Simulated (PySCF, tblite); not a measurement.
# C₉H₆N₂: deprotonation

Aim: compute the deprotonation of C₉H₆N₂ (`N#CC(C#N)c1ccccc1`).

Computed with tblite 0.8.0 and PySCF 2.14.0 and routines of our own; the level stands in each step. Atoms count from 0.

## 1. The system as given

17 atoms, charge 0, multiplicity 1; geometry from: start built from the parent or by distance geometry.

## 2. Relaxing the molecule with GFN2-xTB

Job settings and geometry (Å):

```
{"job": {"kind": "relax", "xc": "GFN2-xTB", "basis": "xTB"}, "charge": 0, "multiplicity": 1}
N      2.516700    -1.938300     1.840800
C      2.186500    -1.037900     1.148000
C      1.812300     0.054700     0.311900
C      2.406800    -0.188500    -1.036000
N      2.878200    -0.407800    -2.037300
C      0.309500     0.141500     0.110400
C     -0.366500    -0.949700    -0.360100
C     -1.734700    -0.871700    -0.521600
C     -2.418600     0.268900    -0.241400
C     -1.719800     1.355400     0.232200
C     -0.348200     1.322800     0.410700
H      2.134800     1.050800     0.692800
H      0.150500    -1.882500    -0.565400
H     -2.286400    -1.727900    -0.898600
H     -3.498400     0.352900    -0.375700
H     -2.232800     2.279600     0.479500
H      0.196200     2.201600     0.789800
```

The run is started by

```console
$ OMP_NUM_THREADS=1 python redox_run.py task.json out
```

This one command runs all jobs of the session in turn.

Output:

```text
step      E/eV     max force
  0    -763.68921    5.072
  1    -762.92536   19.099
  2    -763.84913    2.295
  3    -763.70272    8.535
  4    -763.90413    0.416
  5    -763.91317    0.363
  6    -763.92357    0.317
  7    -763.92846    0.213
  8    -763.93029    0.152
  9    -763.93205    0.152
 10    -763.93335    0.140
 11    -763.93431    0.083
 12    -763.93491    0.060
 13    -763.93533    0.063
 14    -763.93564    0.067
 15    -763.93592    0.047
 16    -763.93620    0.044
 17    -763.93647    0.056
 18    -763.93671    0.042
 19    -763.93692    0.031
 20    -763.93709    0.041
 21    -763.93721    0.042
 22    -763.93730    0.026
 23    -763.93740    0.029
 24    -763.93752    0.036
 25    -763.93766    0.037
 26    -763.93776    0.029
 27    -763.93783    0.025
 28    -763.93790    0.022
 29    -763.93800    0.029
 30    -763.93808    0.025
 31    -763.93814    0.018
 32    -763.93817    0.015
 33    -763.93820    0.014
 34    -763.93823    0.013
 35    -763.93824    0.009
```

Step by step: (not every step is listed) (the energy doesn't fall at every step)

| step | energy from step 0 (eV) | largest force (eV/Å) |
| --- | --- | --- |
| 0 | 0.0000 | 5.0716 |
| 1 | 0.7639 | 19.0987 |
| 2 | -0.1599 | 2.2946 |
| 3 | -0.0135 | 8.5345 |
| 4 | -0.2149 | 0.4165 |
| 5 | -0.2240 | 0.3635 |
| 6 | -0.2344 | 0.3173 |
| 7 | -0.2392 | 0.2132 |
| 8 | -0.2411 | 0.1521 |
| 10 | -0.2441 | 0.1396 |
| 12 | -0.2457 | 0.0596 |
| 14 | -0.2464 | 0.0666 |
| 16 | -0.2470 | 0.0443 |
| 18 | -0.2475 | 0.0424 |
| 20 | -0.2479 | 0.0412 |
| 22 | -0.2481 | 0.0264 |
| 24 | -0.2483 | 0.0359 |
| 26 | -0.2486 | 0.0292 |
| 28 | -0.2487 | 0.0218 |
| 30 | -0.2489 | 0.0249 |
| 31 | -0.2489 | 0.0177 |
| 32 | -0.2490 | 0.0147 |
| 33 | -0.2490 | 0.0142 |
| 34 | -0.2490 | 0.0132 |
| 35 | -0.2490 | 0.0093 |

Close pairs (by a distance rule), those that changed most:

| bond | before (Å) | after (Å) | change (Å) |
| --- | --- | --- | --- |
| C2–C3 | 1.493 | 1.451 | -0.042 |
| N0–C1 | 1.183 | 1.141 | -0.042 |
| C7–C8 | 1.359 | 1.385 | +0.026 |
| C1–C2 | 1.426 | 1.450 | +0.024 |
| C5–C6 | 1.367 | 1.389 | +0.021 |
| C10–H16 | 1.101 | 1.081 | -0.020 |
| C2–H11 | 1.114 | 1.098 | -0.016 |
| C3–N4 | 1.128 | 1.141 | +0.013 |

The next job starts from the end point, and lists it.

## 3. Harmonic vibrations with GFN2-xTB

Job settings and geometry (Å):

```
{"job": {"kind": "ir", "xc": "GFN2-xTB", "basis": "xTB"}, "charge": 0, "multiplicity": 1}
N      2.429564    -1.893594     1.869117
C      2.179701    -1.031724     1.163769
C      1.830972     0.057778     0.272333
C      2.437540    -0.174063    -1.025234
N      2.884602    -0.354531    -2.059748
C      0.320514     0.138390     0.110044
C     -0.378981    -0.966230    -0.357522
C     -1.750256    -0.892212    -0.523797
C     -2.423580     0.281170    -0.227531
C     -1.725336     1.380238     0.242125
C     -0.353365     1.311198     0.413401
H      2.229730     0.993603     0.686266
H      0.149745    -1.879537    -0.590510
H     -2.291769    -1.752465    -0.886716
H     -3.492959     0.338411    -0.362975
H     -2.247777     2.295651     0.476039
H      0.187659     2.171979     0.781117
```

Output:

```text
mode    cm-1     km/mol
  1      22.7      0.67
  2      77.2      0.08
  3     106.6      7.81
  4     127.0      8.38
  5     215.8      1.28
  6     310.4      4.98
  7     369.4      0.37
  8     372.8      1.05
  9     409.3      6.75
 10     414.9      3.05
 11     524.5      1.92
 12     562.9      4.05
 13     587.9      0.10
 14     621.0      0.88
 15     666.5      4.16
 16     755.4     20.24
 17     811.4      1.16
 18     873.9      0.00
 19     901.7      0.02
 20     928.1      0.02
 21     934.5      0.03
 22     950.4      3.85
 23     988.6      5.18
 24    1028.2      5.69
 25    1085.3      0.15
 26    1121.1      3.01
 27    1146.3      7.31
 28    1181.7      0.01
 29    1195.0     22.81
 30    1202.8      0.32
 31    1219.8     26.04
 32    1290.9      1.53
 33    1323.6      0.21
 34    1439.5      0.28
 35    1471.4      6.02
 36    1594.3      0.55
 37    1597.2      4.97
 38    2400.2    286.85
 39    2421.2    150.48
 40    2908.0      3.05
 41    3070.6     20.07
 42    3081.5      8.77
 43    3087.1      8.79
 44    3094.6     54.40
 45    3102.7     31.99
ZPE 320.576  H(298)-E 348.335  G(298)-E 228.677 kJ/mol  S 401.34 J/(mol K)
```

Which atoms move in the most intense modes:

| cm⁻¹ | km/mol | atoms |
| --- | --- | --- |
| 755 | 20.2 | H14 20 %, H15 16 %, H13 15 %, C5 15 % |
| 1195 | 22.8 | H11 46 %, C2 45 % |
| 1220 | 26.0 | C5 38 %, C2 25 % |
| 2400 | 286.9 | C3 30 %, C1 29 %, N4 20 %, N0 20 % |
| 2421 | 150.5 | C1 30 %, C3 30 %, N0 20 %, N4 20 % |
| 3071 | 20.1 | H16 85 % |
| 3095 | 54.4 | H15 39 %, H13 35 % |
| 3103 | 32.0 | H14 38 %, H13 37 %, H15 13 % |

## 4. Geometry optimisation at PBE0-D3(BJ)/ma-def2-SVP

The job, as its differences from that of step 3:

```diff
@@ -1,2 +1,2 @@
-{"job": {"kind": "ir", "xc": "GFN2-xTB", "basis": "xTB"}, "charge": 0, "multiplicity": 1}
+{"job": {"xc": "PBE0", "basis": "ma-def2-SVP", "d3": "d3bj", "grid": 1, "kind": "geom"}, "charge": 0, "multiplicity": 1}
 N      2.429564    -1.893594     1.869117
```

Output:

```text
step   0  E = -455.17749619  max force = 0.033954
step   1  E = -455.18073277  max force = 0.002712
step   2  E = -455.18080295  max force = 0.000782
step   3  E = -455.18082694  max force = 0.000582
step   4  E = -455.18082826  max force = 0.000198
optimisation converged
```

Run time: 2.1 min. Hardware: 1 thread of Arm Neoverse V2, shared host; peak memory 1 GiB.

The steps of the relaxation:

| step | energy from step 0 (eV) | largest force component (eV/Å) |
| --- | --- | --- |
| 0 | 0.0000 | 1.7460 |
| 1 | -0.0881 | 0.1395 |
| 2 | -0.0900 | 0.0402 |
| 3 | -0.0906 | 0.0299 |
| 4 | -0.0907 | 0.0102 |

Close pairs (by a distance rule), those that changed most:

| bond | before (Å) | after (Å) | change (Å) |
| --- | --- | --- | --- |
| C1–C2 | 1.450 | 1.469 | +0.019 |
| C2–C3 | 1.451 | 1.470 | +0.019 |
| C3–N4 | 1.141 | 1.156 | +0.014 |
| N0–C1 | 1.141 | 1.156 | +0.014 |
| C8–H14 | 1.079 | 1.092 | +0.013 |
| C7–H13 | 1.079 | 1.092 | +0.013 |
| C6–H12 | 1.081 | 1.093 | +0.013 |
| C9–H15 | 1.080 | 1.092 | +0.012 |

The next job starts from the end point, and lists it.

| at the end point | value |
| --- | --- |
| point group (found at 0.08 Å tolerance) | C1 |
| rotational constants (GHz, main isotopes) | 1.904, 0.766, 0.693 |
| dipole moment (D) | 4.90 |

## 5. Single point (C9H6N2): wB97X-D3(BJ)/ma-def2-SVP

Geometry: PBE0-D3(BJ)/ma-def2-SVP.

Job settings and geometry (Å):

```
{"job": {"kind": "sp", "xc": "wB97X", "basis": "ma-def2-SVP", "d3": "d3bj", "grid": 2}, "charge": 0, "multiplicity": 1}
N      2.516477    -1.847219     1.941443
C      2.223118    -1.024493     1.184631
C      1.825841     0.029083     0.240964
C      2.494453    -0.160495    -1.053903
N      3.004315    -0.290721    -2.082936
C      0.310327     0.114409     0.087357
C     -0.413691    -0.990748    -0.366339
C     -1.795362    -0.901512    -0.509228
C     -2.457040     0.288293    -0.200922
C     -1.733813     1.389823     0.251429
C     -0.349160     1.303630     0.395872
H      2.194249     0.984077     0.653974
H      0.103011    -1.923612    -0.607186
H     -2.359963    -1.766649    -0.863459
H     -3.541436     0.355237    -0.313720
H     -2.246663     2.322756     0.495132
H      0.217325     2.168457     0.751051
```

Output:

```text
coarse grid: 15624 points
cycle   1  E = -455.6724761310  dE =  2.309e+00  |g| = 8.112e-01  |ddm| = 1.101e+01
cycle   2  E = -455.4529372941  dE =  2.195e-01  |g| = 1.367e+00  |ddm| = 4.732e+00
cycle   3  E = -455.8518336979  dE = -3.989e-01  |g| = 5.844e-02  |ddm| = 2.029e+00
cycle   4  E = -455.8529723657  dE = -1.139e-03  |g| = 3.182e-02  |ddm| = 4.252e-01
cycle   5  E = -455.8532206817  dE = -2.483e-04  |g| = 6.211e-03  |ddm| = 1.146e-01
cycle   6  E = -455.8532346362  dE = -1.395e-05  |g| = 2.266e-03  |ddm| = 3.229e-02
cycle   7  E = -455.8532362801  dE = -1.644e-06  |g| = 9.365e-04  |ddm| = 1.053e-02
final grid: 155088 points
cycle   8  E = -455.8983770155  dE = -1.632e-05  |g| = 1.996e-03  |ddm| = 1.394e-01
cycle   9  E = -455.8983777170  dE = -7.015e-07  |g| = 1.397e-03  |ddm| = 1.901e-02
cycle  10  E = -455.8983782012  dE = -4.842e-07  |g| = 3.115e-04  |ddm| = 4.272e-03
cycle  11  E = -455.8983782165  dE = -1.534e-08  |g| = 2.353e-04  |ddm| = 1.256e-03
cycle  12  E = -455.8983782282  dE = -1.172e-08  |g| = 5.304e-05  |ddm| = 7.053e-04
cycle  13  E = -455.8983782291  dE = -8.106e-10  |g| = 1.523e-05  |ddm| = 1.762e-04
converged SCF energy = -455.8983782291
```

Wall time 22 s (1 thread of Arm Neoverse V2, shared host); peak memory 1.1 GiB.

## 6. Optimising the geometry with GFN2-xTB

This step treats C₉H₅N₂−, `N#CC(=C=[N-])c1ccccc1`.

Job settings and geometry (Å):

```
{"job": {"kind": "relax", "xc": "GFN2-xTB", "basis": "xTB"}, "charge": -1, "multiplicity": 1}
N      2.532700    -1.853300     1.936200
C      2.212400    -1.015800     1.161600
C      1.843300     0.021500     0.244200
C      2.492000    -0.145900    -1.074500
N      3.001100    -0.294600    -2.071600
C      0.299300     0.112700     0.078600
C     -0.413300    -0.984900    -0.377300
C     -1.783900    -0.892500    -0.504200
C     -2.448000     0.281500    -0.202200
C     -1.743200     1.387100     0.256700
C     -0.356100     1.299700     0.389000
H      0.094600    -1.930300    -0.607300
H     -2.371100    -1.764300    -0.846900
H     -3.534000     0.353300    -0.322600
H     -2.254100     2.339700     0.495600
H      0.211000     2.170400     0.772100
```

Output:

```text
step      E/eV     max force
  0    -755.48617    6.668
  1    -755.18090    9.503
  2    -755.81249    2.661
  3    -755.78540    4.537
  4    -755.91173    1.128
  5    -755.93348    0.558
  6    -755.95002    0.488
  7    -755.96354    0.388
  8    -755.97297    0.305
  9    -755.98846    0.329
 10    -756.00195    0.353
 11    -756.01462    0.303
 12    -756.02363    0.239
 13    -756.03134    0.252
 14    -756.04278    0.313
 15    -756.06073    0.434
 16    -756.08419    0.499
 17    -756.10371    0.392
 18    -756.11788    0.338
 19    -756.12942    0.290
 20    -756.14294    0.310
 21    -756.15164    0.628
 22    -756.15625    0.776
 23    -756.16486    0.217
 24    -756.16841    0.103
 25    -756.17344    0.121
 26    -756.17616    0.129
 27    -756.17815    0.117
 28    -756.17938    0.095
 29    -756.18065    0.072
 30    -756.18170    0.080
 31    -756.18272    0.086
 32    -756.18397    0.114
 33    -756.18601    0.142
 34    -756.18952    0.192
 35    -756.19517    0.239
 36    -756.20510    0.362
 37    -756.21719    0.582
 38    -756.23849    1.422
 39    -756.27347    1.036
 40    -756.32610    1.197
 41    -756.37290    1.367
 42    -756.40297    0.402
 43    -756.43786    0.739
 44    -756.47338    0.689
 45    -756.50278    1.109
 46    -756.51334    0.953
 47    -756.53664    1.271
 48    -756.55631    0.566
 49    -756.58089    0.321
 50    -756.61964    0.335
 51    -756.63762    0.700
 52    -756.66183    0.479
 53    -756.67633    0.930
 54    -756.69296    1.213
 55    -756.70686    0.551
 56    -756.71512    0.207
 57    -756.72396    0.488
 58    -756.73220    0.376
 59    -756.74064    0.360
 60    -756.74812    0.178
 61    -756.75259    0.165
 62    -756.75802    0.172
 63    -756.76497    0.176
 64    -756.77222    0.308
 65    -756.77623    0.270
 66    -756.77936    0.352
 67    -756.78207    0.243
 68    -756.78513    0.203
 69    -756.78710    0.267
 70    -756.78895    0.215
 71    -756.79004    0.106
 72    -756.79112    0.098
 73    -756.79219    0.091
 74    -756.79328    0.090
 75    -756.79427    0.091
 76    -756.79503    0.058
 77    -756.79543    0.043
 78    -756.79563    0.049
 79    -756.79581    0.054
 80    -756.79599    0.049
 81    -756.79613    0.047
 82    -756.79625    0.036
 83    -756.79637    0.031
 84    -756.79647    0.023
 85    -756.79656    0.025
 86    -756.79663    0.017
 87    -756.79670    0.019
 88    -756.79675    0.013
 89    -756.79678    0.016
 90    -756.79680    0.012
 91    -756.79682    0.012
 92    -756.79684    0.009
```

Along the way: (not every step is listed) (the energy doesn't fall at every step)

| step | energy from step 0 (eV) | largest force (eV/Å) |
| --- | --- | --- |
| 0 | 0.0000 | 6.6678 |
| 1 | 0.3053 | 9.5030 |
| 2 | -0.3263 | 2.6606 |
| 3 | -0.2992 | 4.5371 |
| 4 | -0.4256 | 1.1279 |
| 5 | -0.4473 | 0.5575 |
| 6 | -0.4638 | 0.4881 |
| 7 | -0.4774 | 0.3876 |
| 8 | -0.4868 | 0.3046 |
| 15 | -0.5746 | 0.4341 |
| 22 | -0.6701 | 0.7757 |
| 29 | -0.6945 | 0.0725 |
| 36 | -0.7189 | 0.3618 |
| 43 | -0.9517 | 0.7391 |
| 50 | -1.1335 | 0.3352 |
| 57 | -1.2378 | 0.4878 |
| 64 | -1.2860 | 0.3076 |
| 71 | -1.3039 | 0.1061 |
| 78 | -1.3095 | 0.0488 |
| 85 | -1.3104 | 0.0250 |
| 87 | -1.3105 | 0.0191 |
| 88 | -1.3106 | 0.0129 |
| 89 | -1.3106 | 0.0157 |
| 90 | -1.3106 | 0.0117 |
| 91 | -1.3107 | 0.0116 |
| 92 | -1.3107 | 0.0094 |

Distances of close pairs at the start and the end, largest changes first:

| bond | before (Å) | after (Å) | change (Å) |
| --- | --- | --- | --- |
| C2–C5 | 1.556 | 1.427 | -0.129 |
| C2–C3 | 1.479 | 1.385 | -0.094 |
| C1–C2 | 1.433 | 1.385 | -0.048 |
| C3–N4 | 1.129 | 1.160 | +0.030 |
| N0–C1 | 1.185 | 1.160 | -0.025 |
| C10–H15 | 1.107 | 1.083 | -0.024 |
| C5–C6 | 1.386 | 1.409 | +0.023 |
| C9–H14 | 1.107 | 1.085 | -0.022 |

The final coordinates are the input of the step that follows.

## 7. Infrared spectrum with GFN2-xTB

Job settings and geometry (Å):

```
{"job": {"kind": "ir", "xc": "GFN2-xTB", "basis": "xTB"}, "charge": -1, "multiplicity": 1}
N      2.650667    -2.644165     0.603106
C      2.204213    -1.601857     0.359503
C      1.683899    -0.352049     0.067302
C      2.608690     0.658703    -0.135539
N      3.396063     1.493752    -0.302871
C      0.278206    -0.123045    -0.018475
C     -0.647342    -1.164100     0.191476
C     -2.001786    -0.938543     0.109905
C     -2.496237     0.326008    -0.182347
C     -1.598797     1.364413    -0.395708
C     -0.241840     1.151813    -0.316064
H     -0.273219    -2.153877     0.421291
H     -2.692281    -1.757900     0.277542
H     -3.563269     0.499082    -0.242955
H     -1.972726     2.356122    -0.626964
H      0.448302     1.969770    -0.481834
```

Output:

```text
mode    cm-1     km/mol
  1      61.9      0.00
  2     113.3      0.36
  3     114.0      8.78
  4     125.4     10.77
  5     239.9      7.85
  6     318.9      1.29
  7     373.5      0.01
  8     407.5      0.30
  9     443.0      0.01
 10     447.8     17.16
 11     496.3      2.39
 12     522.3     21.57
 13     588.1      0.33
 14     591.1      3.01
 15     644.8      0.59
 16     701.0      1.05
 17     738.9     21.94
 18     841.0      1.96
 19     859.0      0.00
 20     914.1      0.23
 21     915.2      0.01
 22     958.3      6.82
 23    1048.1      8.47
 24    1082.8      1.09
 25    1121.0      0.87
 26    1182.8      0.41
 27    1206.1     17.55
 28    1273.1     16.78
 29    1312.5     16.91
 30    1347.5      4.93
 31    1367.7    227.74
 32    1449.6     19.45
 33    1491.1    204.78
 34    1547.9      2.80
 35    1605.6    348.33
 36    2288.1    878.09
 37    2327.5    747.60
 38    3012.9     45.33
 39    3015.4    105.06
 40    3040.5    233.64
 41    3052.9    127.46
 42    3058.0     12.10
ZPE 288.578  H(298)-E 315.691  G(298)-E 199.691 kJ/mol  S 389.06 J/(mol K)
```

Which atoms move in the most intense modes:

| cm⁻¹ | km/mol | atoms |
| --- | --- | --- |
| 1368 | 227.7 | C2 37 %, C5 15 % |
| 1491 | 204.8 | C5 29 %, C2 12 %, C7 10 %, C9 10 % |
| 1606 | 348.3 | C7 21 %, C9 21 %, C6 21 %, C10 20 % |
| 2288 | 878.1 | C3 31 %, C1 30 %, N4 18 %, N0 18 % |
| 2328 | 747.6 | C1 32 %, C3 31 %, N0 18 %, N4 18 % |
| 3015 | 105.1 | H12 76 % |
| 3040 | 233.6 | H13 66 % |
| 3053 | 127.5 | H15 61 %, H11 28 % |

## 8. Optimising the geometry at PBE0-D3(BJ)/ma-def2-SVP

This step treats C₉H₅N₂−, `N#CC(=C=[N-])c1ccccc1`.

The job, as its differences from that of step 7:

```diff
@@ -1,2 +1,2 @@
-{"job": {"kind": "ir", "xc": "GFN2-xTB", "basis": "xTB"}, "charge": -1, "multiplicity": 1}
+{"job": {"xc": "PBE0", "basis": "ma-def2-SVP", "d3": "d3bj", "grid": 1, "kind": "geom"}, "charge": -1, "multiplicity": 1}
 N      2.650667    -2.644165     0.603106
```

Output:

```text
step   0  E = -454.66862820  max force = 0.024800
step   1  E = -454.67179231  max force = 0.001573
step   2  E = -454.67184204  max force = 0.000481
step   3  E = -454.67184866  max force = 0.000160
optimisation converged
```

Run time: 95 s. Hardware: 1 thread of Arm Neoverse V2, shared host; peak memory 0.98 GiB.

The steps of the relaxation:

| step | energy from step 0 (eV) | largest force component (eV/Å) |
| --- | --- | --- |
| 0 | 0.0000 | 1.2753 |
| 1 | -0.0861 | 0.0809 |
| 2 | -0.0875 | 0.0247 |
| 3 | -0.0876 | 0.0082 |

Distances of close pairs at the start and the end, largest changes first:

| bond | before (Å) | after (Å) | change (Å) |
| --- | --- | --- | --- |
| C2–C5 | 1.427 | 1.449 | +0.022 |
| C2–C3 | 1.385 | 1.407 | +0.022 |
| C1–C2 | 1.385 | 1.407 | +0.022 |
| C6–C7 | 1.376 | 1.390 | +0.015 |
| C9–C10 | 1.376 | 1.390 | +0.014 |
| N0–C1 | 1.160 | 1.171 | +0.011 |
| C3–N4 | 1.160 | 1.171 | +0.011 |
| C6–H11 | 1.083 | 1.093 | +0.010 |

The next job starts from the end point, and lists it.

| at the end point | value |
| --- | --- |
| point group (found at 0.08 Å tolerance) | C2v |
| rotational constants (GHz, main isotopes) | 1.924, 0.856, 0.592 |

## 9. Single point (C₉H₅N₂−): wB97X-D3(BJ)/ma-def2-SVP

Geometry: PBE0-D3(BJ)/ma-def2-SVP.

Job settings and geometry (Å):

```
{"job": {"kind": "sp", "xc": "wB97X", "basis": "ma-def2-SVP", "d3": "d3bj", "grid": 2}, "charge": -1, "multiplicity": 1}
N      2.610728    -2.712371     0.638083
C      2.224248    -1.637119     0.381908
C      1.720567    -0.359584     0.077345
C      2.635858     0.687529    -0.133617
N      3.371769     1.580229    -0.314662
C      0.292971    -0.127896    -0.014980
C     -0.642839    -1.169988     0.192325
C     -2.011403    -0.942317     0.103262
C     -2.515562     0.327822    -0.195263
C     -1.603887     1.368105    -0.403239
C     -0.233381     1.151363    -0.316625
H     -0.271285    -2.171041     0.426620
H     -2.700109    -1.776485     0.270888
H     -3.592264     0.502710    -0.264146
H     -1.968306     2.373147    -0.638498
H      0.460780     1.979310    -0.483026
```

Output:

```text
coarse grid: 15000 points
cycle   1  E = -455.2058200758  dE =  2.170e+00  |g| = 6.802e-01  |ddm| = 1.400e+01
cycle   2  E = -455.0960703954  dE =  1.097e-01  |g| = 1.063e+00  |ddm| = 5.111e+00
cycle   3  E = -455.3328786344  dE = -2.368e-01  |g| = 6.493e-02  |ddm| = 1.624e+00
cycle   4  E = -455.3341677587  dE = -1.289e-03  |g| = 4.065e-02  |ddm| = 5.226e-01
cycle   5  E = -455.3346312707  dE = -4.635e-04  |g| = 1.112e-02  |ddm| = 1.989e-01
cycle   6  E = -455.3346682604  dE = -3.699e-05  |g| = 3.128e-03  |ddm| = 5.640e-02
cycle   7  E = -455.3346732428  dE = -4.982e-06  |g| = 1.030e-03  |ddm| = 2.771e-02
final grid: 149720 points
cycle   8  E = -455.3793040888  dE = -1.553e-05  |g| = 1.942e-03  |ddm| = 1.949e-01
cycle   9  E = -455.3793049247  dE = -8.359e-07  |g| = 1.342e-03  |ddm| = 2.509e-02
cycle  10  E = -455.3793054066  dE = -4.818e-07  |g| = 2.380e-04  |ddm| = 5.067e-03
cycle  11  E = -455.3793054365  dE = -2.990e-08  |g| = 1.695e-04  |ddm| = 2.516e-03
cycle  12  E = -455.3793054457  dE = -9.197e-09  |g| = 5.534e-05  |ddm| = 8.417e-04
converged SCF energy = -455.3793054457
```

Wall time 19 s (1 thread of Arm Neoverse V2, shared host); peak memory 1.1 GiB.

## 10. Single point (C₉H₆N₂): wB97X-D3(BJ)/ma-def2-SVP in N,N-dimethylformamide

Geometry: PBE0-D3(BJ)/ma-def2-SVP.

Job settings and geometry (Å):

```
{"job": {"kind": "sp", "xc": "wB97X", "basis": "ma-def2-SVP", "d3": "d3bj", "grid": 2, "solvent": "N,N-dimethylformamide"}, "charge": 0, "multiplicity": 1}
N      2.516477    -1.847219     1.941443
C      2.223118    -1.024493     1.184631
C      1.825841     0.029083     0.240964
C      2.494453    -0.160495    -1.053903
N      3.004315    -0.290721    -2.082936
C      0.310327     0.114409     0.087357
C     -0.413691    -0.990748    -0.366339
C     -1.795362    -0.901512    -0.509228
C     -2.457040     0.288293    -0.200922
C     -1.733813     1.389823     0.251429
C     -0.349160     1.303630     0.395872
H      2.194249     0.984077     0.653974
H      0.103011    -1.923612    -0.607186
H     -2.359963    -1.766649    -0.863459
H     -3.541436     0.355237    -0.313720
H     -2.246663     2.322756     0.495132
H      0.217325     2.168457     0.751051
```

Output:

```text
final grid: 155088 points
cycle   1  E = -455.9146025825  dE = -1.743e-03  |g| = 7.359e-02  |ddm| = 1.330e+00
cycle   2  E = -455.9136740822  dE =  9.285e-04  |g| = 1.003e-01  |ddm| = 7.637e-01
cycle   3  E = -455.9158094811  dE = -2.135e-03  |g| = 7.199e-03  |ddm| = 1.475e-01
cycle   4  E = -455.9158310332  dE = -2.155e-05  |g| = 2.838e-03  |ddm| = 1.419e-01
cycle   5  E = -455.9158342044  dE = -3.171e-06  |g| = 5.312e-04  |ddm| = 4.467e-02
cycle   6  E = -455.9158343555  dE = -1.511e-07  |g| = 2.340e-04  |ddm| = 3.716e-03
cycle   7  E = -455.9158343889  dE = -3.334e-08  |g| = 7.728e-05  |ddm| = 2.227e-03
cycle   8  E = -455.9158343942  dE = -5.361e-09  |g| = 3.029e-05  |ddm| = 1.084e-03
converged SCF energy = -455.9158343942
```

Run time: 22 s. Hardware: 1 thread of Arm Neoverse V2, shared host; peak memory 1.4 GiB.

(Continued in part 2 of 3.)
